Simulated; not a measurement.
# Si2O3: one candidate structure

Aim: relax Si2O3 from this start, A-type sesquioxide type (P-3m1, No. 164), and see where it ends.

Computed with an electronic-structure code (DFT PBE, scalar-relativistic, plane waves, PAW, unless a step's input says otherwise).

1 further run of the same task is left out (set aside as unsound or not needed).

### Step 1. The starting structure

Symmetry: P-3m1, No. 164, trigonal system. Conventional cell: a = 3.363 Å, b = 3.363 Å, c = 5.233 Å, α = 90.00°, β = 90.00°, γ = 120.00°. Si (site symmetry 3m) is surrounded by 7 O at 2.03 to 2.33 Å. Around O (site symmetry -3m) lie 6 Si at 2.33 Å. Around O (site symmetry 3m) lie 4 Si at 2.03 to 2.09 Å.

As a file:

```
CELL_PARAMETERS angstrom
3.36320 0.00000 0.00000
-1.68160 2.91261 0.00000
0.00000 0.00000 5.23259
ATOMIC_POSITIONS crystal
Si 0.33333 0.66667 0.24500
Si 0.66667 0.33333 0.75500
O 0.00000 0.00000 0.00000
O 0.33333 0.66667 0.64500
O 0.66667 0.33333 0.35500
```

### Step 2. Probe: one point at the start

Input file input.yaml:

```yaml
crystal:
  lattice:
    - [3.3631972921, 0.0, 0.0]
    - [-1.6815986461, 2.9126142929, 0.0]
    - [0.0, 0.0, 5.2325886804]
  atoms:
    - { symbol: Si, position: [0.3333333333, 0.6666666667, 0.245] }
    - { symbol: Si, position: [0.6666666667, 0.3333333333, 0.755] }
    - { symbol: O, position: [0.0, 0.0, 0.0] }
    - { symbol: O, position: [0.3333333333, 0.6666666667, 0.645] }
    - { symbol: O, position: [0.6666666667, 0.3333333333, 0.355] }
basis:
  ecutwfc: 420
kpoints:
  mp_grid: { grid: [6, 6, 4] }
hamiltonian:
  xc: pbe
scf:
  occupations: { method: gaussian, width: 0.1 }
  lower_state_search: "off"
output:
  forces: true
  stress: true
  eigenvalues: true
```

Command:

```bash
$ dft run input.yaml --threads 1 --pin off --max-ram 2560MiB --backend cpu --events-out ev --progress --plain --runs-dir out
```

The program printed, cut to the lines that bear on the results:

```text
[...]
SCF converged after 6 iterations
Free energy (F): -2971.484621 eV
[...]
E sigma→0 (E₀):  -2971.482219 eV
Entropy (-TS):   -0.004805 eV (-0.961 meV/atom)
Fermi energy:    10.089970 eV
[...]
--- Forces (eV/Å), atoms counted from 1 ---
  atom   1  Si     0.00000000    -0.00000000     0.28164110
  atom   2  Si    -0.00000000     0.00000000    -0.28164110
  atom   3  O      0.00000000     0.00000000     0.00000000
  atom   4  O      0.00000000    -0.00000000    -0.67720278
  atom   5  O     -0.00000000     0.00000000     0.67720278
[...]
--- Stress (GPa, compression-positive) ---
      -13.858229       0.000000       0.000000
        0.000000     -13.858229       0.000000
        0.000000       0.000000      -7.885986
  P = ⅓ Tr σ = -11.8675 GPa (-118.675 kbar)
--- Band table (eV; the first three rows and the last of 24) ---
  k-point 0: bands = ["-12.1843", "-9.7529", "-9.0791", "1.6208", "2.7910", "3.3988", "3.3988", "4.7783", "4.7783", "5.9753", "5.9753", "6.4184", "6.6277", "11.1320", "12.5339", "14.4843", "14.4843", "14.8564"]
[...]
```

It took 0.73 s on 1 thread of Intel Xeon 6975P-C (Granite Rapids), shared host; peak memory 0.33 GiB.

The probe gives pressure -11.9 GPa, largest force 0.68 eV/Å, gap on this mesh none (metal). With stress or forces this large, a rough relaxation on a coarse mesh goes ahead of the careful one.

(Continued in part 2 of 3.)
